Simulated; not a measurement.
# Si2Bi2Te: a trial structure relaxed, part 3 of 4

Aim: relax a trial structure of Si2Bi2Te and see where it ends.

DFT PBE, scalar-relativistic, plane waves, PAW. Earlier steps stand in the parts before.

## (6) Second relaxation, mesh chosen anew

The input, input.yaml:

```yaml
crystal:
  lattice:
    - [5.4053039317, 0.0, 0.0]
    - [-2.7026519658, 4.68113052, 0.0]
    - [0.0, 0.0, 7.9242252016]
  atoms:
    - { symbol: Si, position: [0.0, 0.0, 0.8455321847] }
    - { symbol: Si, position: [0.0, 0.0, 0.5479722717] }
    - { symbol: Bi, position: [0.3333333333, 0.6666666667, 0.6654284231] }
    - { symbol: Bi, position: [0.6666666667, 0.3333333333, 0.6654284231] }
    - { symbol: Te, position: [0.0, 0.0, 0.1433076677] }
basis:
  ecutwfc: 420
kpoints:
  mp_grid: { grid: [12, 12, 6] }
hamiltonian:
  xc: pbe
scf:
  occupations: { method: gaussian, width: 0.1 }
output:
  forces: true
  stress: true
  eigenvalues: true
  write_density: true
  write_potential: true
  elf: true
  volumetric_format: npy
relax:
  adjacent_minimum: "off"
  f_tol: 0.01
  max_steps: 80
  cell: { stress_tol: 0.05 }
```

Started as:

```bash
dft run input.yaml --threads 1 --pin off --max-ram 2560MiB --backend cpu --events-out ev --progress --plain --runs-dir out
```

Standard output:

```text
Warning: RAYON_NUM_THREADS=1 ignored (pool sized by the plan → 1); use --threads N
Engine: dft, x86_64-unknown-linux-gnu
Pseudopotentials: kind: paw
Pseudopotential: Si, paw, valence charge 4, recommended cutoff 420 eV (normal), Si.paw
Pseudopotential: Bi, paw, valence charge 15, recommended cutoff 420 eV (normal), Bi.paw
Pseudopotential: Te, paw, valence charge 16, recommended cutoff 420 eV (normal), Te.paw
Functional definition: PBE
  parameter kappa = 0.804
  parameter beta = 0.06672455060314922
  exchange = pbe_x(kappa = kappa, mu = beta*pi^2/3)
  correlation = pbe_c(beta = beta)
Crystal: 5 atoms, lattice volume = 200.506 Å³
Basis set: ecut = 420 eV, 3861 PW (Γ), exchange–correlation on 80×80×108 points (8 copies of the dense FFT grid, shifted against one another)
Bands: 33, of which v1, the nominal top of the filled ones, is band 27 counted from 1 (26 counted from 0)
Symmetry: 12 space group operations
Space group: P6mm (ITA 183), of the structure as read, at distance tolerance 5.9e-5 Å
k-points: 76 of 864 (time reversal used)
Non-local potential: Si, projectors of the file, l = 0: 2, l = 1: 2, l = 2: 2
Non-local potential: Bi, projectors of the file, l = 0: 2, l = 1: 2, l = 2: 2, l = 3: 2
Non-local potential: Te, projectors of the file, l = 0: 2, l = 1: 2, l = 2: 2, l = 3: 2
PAW form: soft (Blöchl's): semilocal exchange-correlation on the pseudo side does not see the compensation charge
PAW one-centre angular grid: Si, 110 points (default); XC on 64 Gauss nodes
PAW one-centre angular grid: Bi, 590 points (default); XC on 64 Gauss nodes
PAW one-centre angular grid: Te, 590 points (default); XC on 64 Gauss nodes
Initial density: superposition of atomic densities (neutral atoms: chi_scale 0, normalization atom), corrected by the library's trained network
Initial wavefunctions: pseudopotential atomic-orbital guess
Functional: x = pbe(κ = 0.804, μ = 0.2195149727645171), c = pbe(β = 0.06672455060314922)
SCF iter   1: F=—  HF=-33041.464218 eV  |F-HF|=—  |Δ(HF+E_count)|=         —  Δρ=3.55e-3  dr2=1.61e-1  ethr=1.77e-3  ⟨swp⟩=7.5  Hψ=11781  notcnv=0
preconditioner: auto → LDOS  [metal: Δε(μ)=0.028 eV  Ē_g=7.037 eV  σ=0.100 eV  W_gap=0.16  n_scr=34 (ndim 8)  ℏωp=12.8 eV  f_vac=0.192  D(μ)=2.28/eV (n_scr^D=8)  β→1.0]
SCF iter   2: F=—  HF=-33041.440057 eV  |F-HF|=—  |Δ(HF+E_count)|=   2.42e-2  Δρ=2.48e-3  dr2=4.68e-2  ethr=2.99e-4  ⟨swp⟩=3.1  Hψ=4517  notcnv=0  defer=82
SCF iter   3: F=—  HF=-33041.432947 eV  |F-HF|=—  |Δ(HF+E_count)|=   7.11e-3  Δρ=9.50e-4  dr2=8.64e-3  ethr=8.66e-5  ⟨swp⟩=2.2  Hψ=3598  notcnv=0  defer=82
SCF iter   4: F=—  HF=-33041.431617 eV  |F-HF|=—  |Δ(HF+E_count)|=   1.33e-3  Δρ=2.55e-4  dr2=5.80e-4  ethr=1.60e-5  ⟨swp⟩=2.0  Hψ=2943  notcnv=0  defer=82
SCF iter   5: F=—  HF=-33041.431522 eV  |F-HF|=—  |Δ(HF+E_count)|=   9.45e-5  Δρ=7.56e-5  dr2=1.85e-5  ethr=1.07e-6  ⟨swp⟩=2.3  Hψ=3608  notcnv=0  defer=82
SCF iter   6: F=—  HF=-33041.431626 eV  |F-HF|=—  |Δ(HF+E_count)|=   1.03e-4  Δρ=2.65e-5  dr2=1.91e-6  ethr=3.42e-8  ⟨swp⟩=2.3  Hψ=3846  notcnv=0  defer=55
SCF iter   7: F=—  HF=-33041.431628 eV  |F-HF|=—  |Δ(HF+E_count)|=   2.06e-6  Δρ=7.77e-6  dr2=1.71e-7  ethr=3.54e-9  ⟨swp⟩=2.0  Hψ=4506  notcnv=0  defer=55
SCF iter   8: F=-33041.431628 eV  HF=-33041.431628 eV  |F-HF|=3.57e-10  |Δ(HF+E_count)|=   8.32e-8  Δρ=2.29e-6  dr2=1.62e-8  ethr=1.85e-10  ⟨swp⟩=16.7  Hψ=22308  notcnv=0
SCF 1 converged in 8 iterations: F = -33041.431628 eV  dr2 = 1.62e-8
relax step   1: F+E_penalty+E_count = -33041.43162801 eV  Δ(F+E_penalty+E_count) = +0.000e0 eV  max|allowed force component| = 5.350e-2 eV/Å  Δτ_max = 0.0000 Å  P = -0.010 GPa  Ω = 200.506 Å³  (8 SCF iters, dr2 threshold 1.00e-7 eV, accepted)
Crystal: 5 atoms, lattice volume = 199.164 Å³
Initial density: handed on by an earlier stage of this run
Initial wavefunctions: those handed on with the density
iter 1 solved again at ethr=2.02e-6 eV; its pass at ethr=3.10e-3 eV (dr2=1.09e-3 eV) is discarded
SCF iter   1: F=—  HF=-33041.433628 eV  |F-HF|=—  |Δ(HF+E_count)|=         —  Δρ=6.23e-4  dr2=1.07e-3  ethr=2.02e-6  ⟨swp⟩=2.5  Hψ=14688  notcnv=0
preconditioner: auto → LDOS  [metal: Δε(μ)=0.007 eV  Ē_g=7.016 eV  σ=0.100 eV  W_gap=0.04  n_scr=34 (ndim 8)  ℏωp=12.9 eV  f_vac=0.187  D(μ)=2.66/eV (n_scr^D=8)  β→1.0]
SCF iter   2: F=—  HF=-33041.433647 eV  |F-HF|=—  |Δ(HF+E_count)|=   1.83e-5  Δρ=3.29e-4  dr2=9.06e-4  ethr=1.98e-6  ⟨swp⟩=2.0  Hψ=3330  notcnv=0
SCF iter   3: F=—  HF=-33041.433488 eV  |F-HF|=—  |Δ(HF+E_count)|=   1.58e-4  Δρ=1.18e-4  dr2=9.46e-5  ethr=1.68e-6  ⟨swp⟩=2.0  Hψ=4513  notcnv=0
SCF iter   4: F=—  HF=-33041.433556 eV  |F-HF|=—  |Δ(HF+E_count)|=   6.79e-5  Δρ=2.45e-5  dr2=3.27e-6  ethr=1.75e-7  ⟨swp⟩=2.0  Hψ=4508  notcnv=0
SCF iter   5: F=—  HF=-33041.433556 eV  |F-HF|=—  |Δ(HF+E_count)|=   3.08e-7  Δρ=7.01e-6  dr2=1.88e-7  ethr=6.06e-9  ⟨swp⟩=2.0  Hψ=2971  notcnv=0
SCF iter   6: F=-33041.433556 eV  HF=-33041.433556 eV  |F-HF|=1.89e-10  |Δ(HF+E_count)|=   1.42e-8  Δρ=2.03e-6  dr2=1.05e-8  ethr=3.31e-10  ⟨swp⟩=11.6  Hψ=20241  notcnv=0
SCF 2 converged in 6 iterations: F = -33041.433556 eV  dr2 = 1.05e-8
relax step   2: F+E_penalty+E_count = -33041.43355592 eV  Δ(F+E_penalty+E_count) = -1.928e-3 eV  max|allowed force component| = 5.256e-2 eV/Å  Δτ_max = 0.0240 Å  P = +0.007 GPa  Ω = 199.164 Å³  energy of the carried Pulay correction = +1.543e-4 eV  (6 SCF iters, dr2 threshold 1.79e-7 eV, accepted)
Crystal: 5 atoms, lattice volume = 197.786 Å³
Basis set: ecut = 420 eV, 3849 PW (Γ), exchange–correlation on 80×80×108 points (8 copies of the dense FFT grid, shifted against one another)
iter 1 solved again at ethr=2.25e-5 eV; its pass at ethr=3.10e-3 eV (dr2=1.22e-2 eV) is discarded
SCF iter   1: F=—  HF=-33041.429091 eV  |F-HF|=—  |Δ(HF+E_count)|=         —  Δρ=1.57e-3  dr2=1.16e-2  ethr=2.25e-5  ⟨swp⟩=1.2  Hψ=13624  notcnv=0
preconditioner: auto → LDOS  [metal: Δε(μ)=0.006 eV  Ē_g=6.995 eV  σ=0.100 eV  W_gap=0.03  n_scr=34 (ndim 8)  ℏωp=12.9 eV  f_vac=0.183  D(μ)=2.69/eV (n_scr^D=20)  β→1.0]
SCF iter   2: F=—  HF=-33041.429965 eV  |F-HF|=—  |Δ(HF+E_count)|=   8.74e-4  Δρ=1.36e-3  dr2=1.48e-2  ethr=2.15e-5  ⟨swp⟩=2.1  Hψ=4737  notcnv=0
SCF iter   3: F=—  HF=-33041.426987 eV  |F-HF|=—  |Δ(HF+E_count)|=   2.98e-3  Δρ=2.33e-4  dr2=2.67e-4  ethr=2.15e-5  ⟨swp⟩=2.0  Hψ=4570  notcnv=0
SCF iter   4: F=—  HF=-33041.426949 eV  |F-HF|=—  |Δ(HF+E_count)|=   3.82e-5  Δρ=5.99e-5  dr2=1.32e-5  ethr=4.94e-7  ⟨swp⟩=2.0  Hψ=4574  notcnv=0
SCF iter   5: F=—  HF=-33041.427032 eV  |F-HF|=—  |Δ(HF+E_count)|=   8.23e-5  Δρ=2.08e-5  dr2=1.58e-6  ethr=2.44e-8  ⟨swp⟩=2.0  Hψ=4583  notcnv=0
SCF iter   6: F=-33041.427032 eV  HF=-33041.427032 eV  |F-HF|=2.25e-9  |Δ(HF+E_count)|=   9.25e-8  Δρ=5.66e-6  dr2=9.89e-8  ethr=3.20e-10  ⟨swp⟩=11.0  Hψ=22508  notcnv=0
SCF 3 converged in 6 iterations: F = -33041.427032 eV  dr2 = 9.89e-8
relax step   3: F+E_penalty+E_count = -33041.42703169 eV  Δ(F+E_penalty+E_count) = +6.524e-3 eV  max|allowed force component| = 3.831e-1 eV/Å  Δτ_max = 0.0562 Å  P = -0.285 GPa  Ω = 197.786 Å³  energy of the carried Pulay correction = +3.138e-4 eV  (6 SCF iters, dr2 threshold 1.73e-7 eV, rejected (line search))
Crystal: 5 atoms, lattice volume = 197.657 Å³
iter 1 solved again at ethr=7.78e-6 eV; its pass at ethr=3.10e-3 eV (dr2=4.20e-3 eV) is discarded
SCF iter   1: F=—  HF=-33041.435259 eV  |F-HF|=—  |Δ(HF+E_count)|=         —  Δρ=9.37e-4  dr2=4.72e-3  ethr=7.78e-6  ⟨swp⟩=2.0  Hψ=12338  notcnv=0
preconditioner: auto → LDOS  [metal: Δε(μ)=0.009 eV  Ē_g=7.017 eV  σ=0.100 eV  W_gap=0.05  n_scr=34 (ndim 8)  ℏωp=12.9 eV  f_vac=0.183  D(μ)=2.77/eV (n_scr^D=20)  β→1.0]
SCF iter   2: F=—  HF=-33041.435649 eV  |F-HF|=—  |Δ(HF+E_count)|=   3.90e-4  Δρ=9.30e-4  dr2=6.54e-3  ethr=7.78e-6  ⟨swp⟩=2.2  Hψ=4600  notcnv=0
SCF iter   3: F=—  HF=-33041.434270 eV  |F-HF|=—  |Δ(HF+E_count)|=   1.38e-3  Δρ=1.11e-4  dr2=4.75e-5  ethr=7.78e-6  ⟨swp⟩=2.0  Hψ=4570  notcnv=0
SCF iter   4: F=—  HF=-33041.434245 eV  |F-HF|=—  |Δ(HF+E_count)|=   2.52e-5  Δρ=3.76e-5  dr2=5.43e-6  ethr=8.80e-8  ⟨swp⟩=2.0  Hψ=4585  notcnv=0
SCF iter   5: F=—  HF=-33041.434241 eV  |F-HF|=—  |Δ(HF+E_count)|=   3.48e-6  Δρ=1.33e-5  dr2=6.01e-7  ethr=1.01e-8  ⟨swp⟩=2.0  Hψ=4579  notcnv=0
SCF iter   6: F=—  HF=-33041.434344 eV  |F-HF|=—  |Δ(HF+E_count)|=   1.03e-4  Δρ=3.82e-6  dr2=4.76e-8  ethr=1.11e-9  ⟨swp⟩=2.0  Hψ=4574  notcnv=0
SCF iter   7: F=—  HF=-33041.434344 eV  |F-HF|=—  |Δ(HF+E_count)|=   2.32e-8  Δρ=1.14e-6  dr2=3.04e-9  ethr=8.81e-11  ⟨swp⟩=2.9  Hψ=4383  notcnv=0
SCF iter   8: F=—  HF=-33041.434344 eV  |F-HF|=—  |Δ(HF+E_count)|=   1.41e-9  Δρ=3.59e-7  dr2=4.27e-10  ethr=5.63e-12  ⟨swp⟩=2.0  Hψ=4575  notcnv=0
SCF iter   9: F=-33041.434344 eV  HF=-33041.434344 eV  |F-HF|=7.28e-12  |Δ(HF+E_count)|=  9.46e-11  Δρ=1.15e-7  dr2=2.63e-11  ethr=1.00e-12  ⟨swp⟩=6.6  Hψ=15856  notcnv=0
SCF 4 converged in 9 iterations: F = -33041.434344 eV  dr2 = 2.63e-11
relax step   4: F+E_penalty+E_count = -33041.43434420 eV  Δ(F+E_penalty+E_count) = -7.883e-4 eV  max|allowed force component| = 1.772e-2 eV/Å  Δτ_max = 0.0273 Å  P = -0.000 GPa  Ω = 197.657 Å³  energy of the carried Pulay correction = +3.288e-4 eV  (9 SCF iters, accepted)
Crystal: 5 atoms, lattice volume = 197.929 Å³
iter 1 solved again at ethr=1.51e-7 eV; its pass at ethr=3.10e-3 eV (dr2=8.16e-5 eV) is discarded
SCF iter   1: F=—  HF=-33041.434321 eV  |F-HF|=—  |Δ(HF+E_count)|=         —  Δρ=1.62e-4  dr2=7.97e-5  ethr=1.51e-7  ⟨swp⟩=3.2  Hψ=14115  notcnv=0
preconditioner: auto → LDOS  [metal: Δε(μ)=0.009 eV  Ē_g=7.017 eV  σ=0.100 eV  W_gap=0.05  n_scr=34 (ndim 8)  ℏωp=12.9 eV  f_vac=0.185  D(μ)=2.73/eV (n_scr^D=20)  β→1.0]
SCF iter   2: F=—  HF=-33041.434297 eV  |F-HF|=—  |Δ(HF+E_count)|=   2.35e-5  Δρ=9.65e-5  dr2=7.58e-5  ethr=1.48e-7  ⟨swp⟩=2.0  Hψ=3336  notcnv=0
SCF iter   3: F=—  HF=-33041.434282 eV  |F-HF|=—  |Δ(HF+E_count)|=   1.49e-5  Δρ=3.06e-5  dr2=5.25e-6  ethr=1.40e-7  ⟨swp⟩=2.0  Hψ=4570  notcnv=0
SCF iter   4: F=—  HF=-33041.434379 eV  |F-HF|=—  |Δ(HF+E_count)|=   9.70e-5  Δρ=6.53e-6  dr2=1.71e-7  ethr=9.72e-9  ⟨swp⟩=2.0  Hψ=4564  notcnv=0
SCF iter   5: F=-33041.434379 eV  HF=-33041.434379 eV  |F-HF|=5.90e-9  |Δ(HF+E_count)|=   1.58e-8  Δρ=1.93e-6  dr2=1.76e-8  ethr=3.64e-11  ⟨swp⟩=9.2  Hψ=19991  notcnv=0
SCF 5 converged in 5 iterations: F = -33041.434379 eV  dr2 = 1.76e-8
relax step   5: F+E_penalty+E_count = -33041.43437923 eV  Δ(F+E_penalty+E_count) = -3.503e-5 eV  max|allowed force component| = 2.598e-3 eV/Å  Δτ_max = 0.0069 Å  P = -0.006 GPa  Ω = 197.929 Å³  energy of the carried Pulay correction = +2.971e-4 eV  (5 SCF iters, dr2 threshold 1.96e-8 eV, accepted)
Initial wavefunctions: pseudopotential atomic-orbital guess (no wavefunctions were taken with the density)
iter 1 solved again at ethr=3.35e-7 eV; its pass at ethr=3.10e-3 eV (dr2=1.81e-4 eV) is discarded
SCF iter   1: F=—  HF=-33041.434010 eV  |F-HF|=—  |Δ(HF+E_count)|=         —  Δρ=1.34e-5  dr2=7.90e-8  ethr=3.35e-7  ⟨swp⟩=3.9  Hψ=18900  notcnv=0
eigensolver tolerance schedule: the retry pair's looser diagonalisation over-reported the residual by 2290.34 of it (diagonalisation noise at 0.33 of the residual, at the tolerance the schedule requests for it); recorded, not acted on — ethr = c·dr2/N_el stays at c = 1.0e-1
preconditioner: auto → LDOS  [metal: Δε(μ)=0.009 eV  Ē_g=7.017 eV  σ=0.100 eV  W_gap=0.05  n_scr=34 (ndim 8)  ℏωp=12.9 eV  f_vac=0.184  D(μ)=2.72/eV (n_scr^D=20)  β→1.0]
SCF iter   2: F=—  HF=-33041.434089 eV  |F-HF|=—  |Δ(HF+E_count)|=   7.89e-5  Δρ=3.13e-6  dr2=2.35e-8  ethr=1.46e-10  ⟨swp⟩=3.6  Hψ=6778  notcnv=0
SCF iter   3: F=—  HF=-33041.434089 eV  |F-HF|=—  |Δ(HF+E_count)|=   3.91e-9  Δρ=1.25e-6  dr2=9.86e-9  ethr=4.35e-11  ⟨swp⟩=2.0  Hψ=4572  notcnv=0
SCF iter   4: F=—  HF=-33041.434089 eV  |F-HF|=—  |Δ(HF+E_count)|=   1.59e-9  Δρ=4.95e-7  dr2=8.06e-10  ethr=1.83e-11  ⟨swp⟩=2.0  Hψ=4569  notcnv=0
SCF iter   5: F=—  HF=-33041.434089 eV  |F-HF|=—  |Δ(HF+E_count)|=  2.11e-10  Δρ=1.50e-7  dr2=7.76e-11  ethr=1.49e-12  ⟨swp⟩=2.6  Hψ=4390  notcnv=0
SCF iter   6: F=-33041.434089 eV  HF=-33041.434089 eV  |F-HF|=2.18e-11  |Δ(HF+E_count)|=  7.28e-12  Δρ=5.22e-8  dr2=1.03e-11  ethr=1.00e-12  ⟨swp⟩=8.6  Hψ=14705  notcnv=0
SCF 6 converged in 6 iterations: F = -33041.434089 eV  dr2 = 1.03e-11
relax step   6: F+E_penalty+E_count = -33041.43408862 eV  Δ(F+E_penalty+E_count) = +2.906e-4 eV  max|allowed force component| = 2.519e-3 eV/Å  Δτ_max = 0.0000 Å  P = -0.006 GPa  Ω = 197.929 Å³  stress off target by 1.42e-2 GPa  SCF on the basis re-selected at this cell (its energy is not comparable with the rows above)  (6 SCF iters)
basis re-selected at this cell: Δ(F+E_penalty+E_count) = +2.906e-4 eV, ΔP = -0.000 GPa vs the last step (what re-selecting the basis moved, of the pressure what is left beyond the Pulay correction that the steps carried, after the strain that the cell walked since its last selection, with what the two solves' SCF thresholds leave and, on support functions, any second-order correction that the steps lacked; it is no measure of the basis error at this ecutwfc). This SCF's stress stands 1.42e-2 GPa from its target on what of the cell is left free (relax.cell.stress_tol is 5.00e-2 GPa) and its largest allowed force component is 2.52e-3 eV/Å (relax.f_tol is 1.00e-2 eV/Å): within both
SCF converged after 6 iterations
Free energy (F): -33041.434089 eV
Harris-Foulkes:  -33041.434089 eV  (|F-HF|=2.18e-11)
Internal energy: -33041.420482 eV  (E = F + TS)
E sigma→0 (E₀):  -33041.427286 eV
Entropy (-TS):   -0.013606 eV (-2.721 meV/atom)
Fermi energy:    4.754225 eV
--- Per-component energies (eV) ---
  E_band       = -682.581716
  E_kinetic    = 857.716213
  E_local      = -6164.687716  (includes V_loc(G=0)·N_el)
  E_nonlocal   = 862.016998
  E_hartree    = 2599.327418
  E_xc         = -533.479858
  E_vxc        = -480.650634  (∫ρ·V_xc dr)
  E_paw        = -27012.604994  (= ΣΔE_a)
  E_vpaw       = -955.630208  (= ΣTr[D̂ρ^β])
  E_aug_tail   = -0.001043  (compensation charges beyond the density's cutoff)
  E_ewald      = -3649.707500
  E_smearing   = -0.013606  (= −TS)
  E_closure    = -0.000000  (closes the sum)
  Σ components = -33041.434089   (vs F -33041.434089, Δ=0.00e0)
--- Forces (eV/Å), atoms counted from 1 ---
  atom   1  Si    -0.00000000     0.00000000    -0.00046292
  atom   2  Si     0.00000000    -0.00000000     0.00044114
  atom   3  Bi    -0.00000000    -0.00000000     0.00127039
  atom   4  Bi     0.00000000     0.00000000     0.00127039
  atom   5  Te     0.00000000     0.00000000    -0.00251880
  max |Σ_I F_I| component: 2.13e-7 eV/Å
--- Stress (GPa, compression-positive) ---
       -0.001980      -0.000000      -0.000000
       -0.000000      -0.001980      -0.000000
       -0.000000      -0.000000      -0.014179
  P = ⅓ Tr σ = -0.0060 GPa (-0.060 kbar)
--- Band table (eV; the first three rows and the last of 76) ---
  k-point 0: bands = ["-31.4504", "-31.3611", "-31.3611", "-31.1981", "-31.1981", "-18.2587", "-18.2587", "-18.2150", "-18.1670", "-18.1670", "-18.1295", "-18.1295", "-18.0729", "-18.0729", "-18.0288", "-8.0568", "-5.9830", "-3.8199", "-2.5130", "-1.7645", "1.8893", "1.8893", "1.9455", "1.9455", "2.6152", "4.1215", "4.1215", "4.5418", "5.8182", "5.9385", "5.9385", "6.3933", "8.5399"]
  k-point 1: bands = ["-31.4504", "-31.3611", "-31.3611", "-31.1981", "-31.1981", "-18.2587", "-18.2587", "-18.2150", "-18.1670", "-18.1670", "-18.1295", "-18.1295", "-18.0729", "-18.0729", "-18.0288", "-8.0519", "-5.9976", "-3.8199", "-2.6624", "-1.4573", "1.8897", "1.8897", "1.9672", "1.9672", "2.2113", "3.9922", "3.9922", "4.3891", "6.1503", "6.1503", "6.3883", "6.4508", "8.7344"]
  k-point 2: bands = ["-31.4504", "-31.3611", "-31.3611", "-31.1981", "-31.1981", "-18.2587", "-18.2587", "-18.2150", "-18.1670", "-18.1670", "-18.1295", "-18.1295", "-18.0729", "-18.0729", "-18.0288", "-8.0420", "-6.0270", "-3.8198", "-2.8372", "-0.8583", "1.4049", "1.8904", "1.8904", "2.0142", "2.0142", "3.7740", "3.7740", "4.2601", "6.3783", "6.5668", "6.5668", "7.6129", "9.2613"]
  k-point 75: bands = ["-31.4504", "-31.3611", "-31.3611", "-31.1981", "-31.1981", "-18.3667", "-18.2599", "-18.2599", "-18.1795", "-18.1206", "-18.1206", "-18.0610", "-18.0534", "-18.0534", "-18.0142", "-6.2505", "-6.2505", "-6.0495", "-4.4329", "-0.0389", "1.0165", "2.4473", "2.4473", "2.8523", "2.8523", "2.8954", "4.4288", "4.4288", "7.3610", "7.3610", "8.1280", "8.1280", "8.5952"]
--- Relaxed structure (5 steps of the walk, 4 accepted, 1 SCFs on fresh bases) ---
  F+E_penalty+E_count = -33041.43408862 eV   max|allowed force component| = 2.519e-3 eV/Å   (the final SCF, on the basis selected at the relaxed cell)
  cell:  # Å, volume = 197.9294 Å³
    - [5.402023995696828, -2.8850038088927078e-11, -6.024350147600627e-18]
    - [-2.701011997823429, 4.678290012140996, 3.0034993432595975e-18]
    - [-8.831752638932427e-18, -1.4686290433111847e-20, 7.831891445235132]
  atoms:
    - { symbol: Si, position: [4.677914112111292e-20, 2.8845427662963693e-31, 0.8458770794386279] }
    - { symbol: Si, position: [-6.038655225454688e-19, -3.723895009506669e-30, 0.5435200727802845] }
    - { symbol: Bi, position: [0.3333333333333333, 0.6666666666666667, 0.6646780527878335] }
    - { symbol: Bi, position: [0.6666666666666667, 0.33333333333333337, 0.6646780527878335] }
    - { symbol: Te, position: [7.606364782776129e-19, 4.6907592375212866e-30, 0.1489157125054209] }
```

Wall time 9.4 min (1 thread of Intel Xeon at 2.50GHz (Skylake/Cascade Lake), shared host); peak memory 0.72 GiB.

The steps of the relaxation:

| step | E - E(step 1) (eV/cell) | largest force component (eV/Å) | pressure (GPa) | volume (Å³) |
| --- | --- | --- | --- | --- |
| 1 | 0.0000 | 0.0535 | -0.01 | 200.51 |
| 2 | -0.0019 | 0.0526 | 0.01 | 199.16 |
| 3 | 0.0046 | 0.3831 | -0.28 | 197.79 |
| 4 | -0.0027 | 0.0177 | 0.00 | 197.66 |
| 5 | -0.0028 | 0.0026 | -0.01 | 197.93 |
| 6 | -0.0025 | 0.0025 | -0.01 | 197.93 |

Step 1 is the start. Step 6 repeats the geometry before it on a plane-wave basis chosen anew for that cell, so its energy need not be comparable with the rows above. Step 3 was tried and not accepted.

|  | before | after | change |
| --- | --- | --- | --- |
| a (Å) | 5.405 | 5.402 | -0.1 % |
| b (Å) | 5.405 | 5.402 | -0.1 % |
| c (Å) | 7.924 | 7.832 | -1.2 % |
| volume (Å³/atom) | 40.10 | 39.59 | -1.3 % |
| shortest distance (Å) | 2.358 | 2.368 | +0.4 % |
| space group (0.01 Å) | P6mm | P6mm | same |

The run keeps the 12 symmetry operations of the start, so it could not have lowered the symmetry.

Density in a lattice plane of the grid's cell (edges 5.40 and 7.83 Å, at 0.000 of the third edge), which holds Si and Te.

Values in e/Å³, 12 rows by 8 columns:
```
 0.40  0.36  0.10  0.03  0.02  0.03  0.10  0.36
 0.06  0.32  0.13  0.06  0.06  0.06  0.13  0.32
 0.53  0.35  0.13  0.12  0.16  0.12  0.13  0.35
 0.49  0.30  0.13  0.16  0.23  0.16  0.13  0.30
 0.15  0.35  0.16  0.13  0.16  0.13  0.16  0.35
 0.18  0.36  0.13  0.06  0.06  0.06  0.13  0.36
 0.32  0.20  0.06  0.02  0.02  0.02  0.06  0.20
 0.21  0.13  0.04  0.01  0.01  0.01  0.04  0.13
 1.26  0.52  0.11  0.02  0.01  0.02  0.11  0.52
15.81  2.59  0.21  0.03  0.01  0.03  0.21  2.59
 6.24  1.08  0.17  0.03  0.01  0.03  0.17  1.08
 0.63  0.37  0.10  0.02  0.01  0.02  0.10  0.37
```
Columns run along the first of these edges and rows up along the second, over one cell in 8 and 12 even steps from the bottom left corner. Atoms in the plane (fractional): Si at (0.00, 0.85), Si at (1.00, 0.54), Te at (0.00, 0.15).

ELF in the same plane.

Ten even steps from '0' (0.01) to '9' (0.89):
```
9987420000024789
4577520000025775
7467521111125764
5577422222224775
9986322333223689
9974222333222479
8874222333222478
4466422333224664
8678632333236876
8899632222236998
9998521111125899
8864200000002468
3321000000000123
5555310000013555
5567852000258765
0157984000489751
4036884000488630
0146873000378641
3456752000257654
7776520000025677
```
Columns run along the first of these edges and rows up along the second, over one cell in 16 and 20 even steps from the bottom left corner. Atoms in the plane (fractional): Si at (0.00, 0.85), Si at (1.00, 0.54), Te at (0.00, 0.15).

Both are smooth fields of the valence electrons: close to the nuclei they are not physical.

Maxima of ELF outside the ion cores: 0.89 in the shell around Si, 0.9 Å from Si; 0.89 beside Si, off the lines to its neighbours, 0.9 Å from Si.

(Part 3 of 4 ends here.)
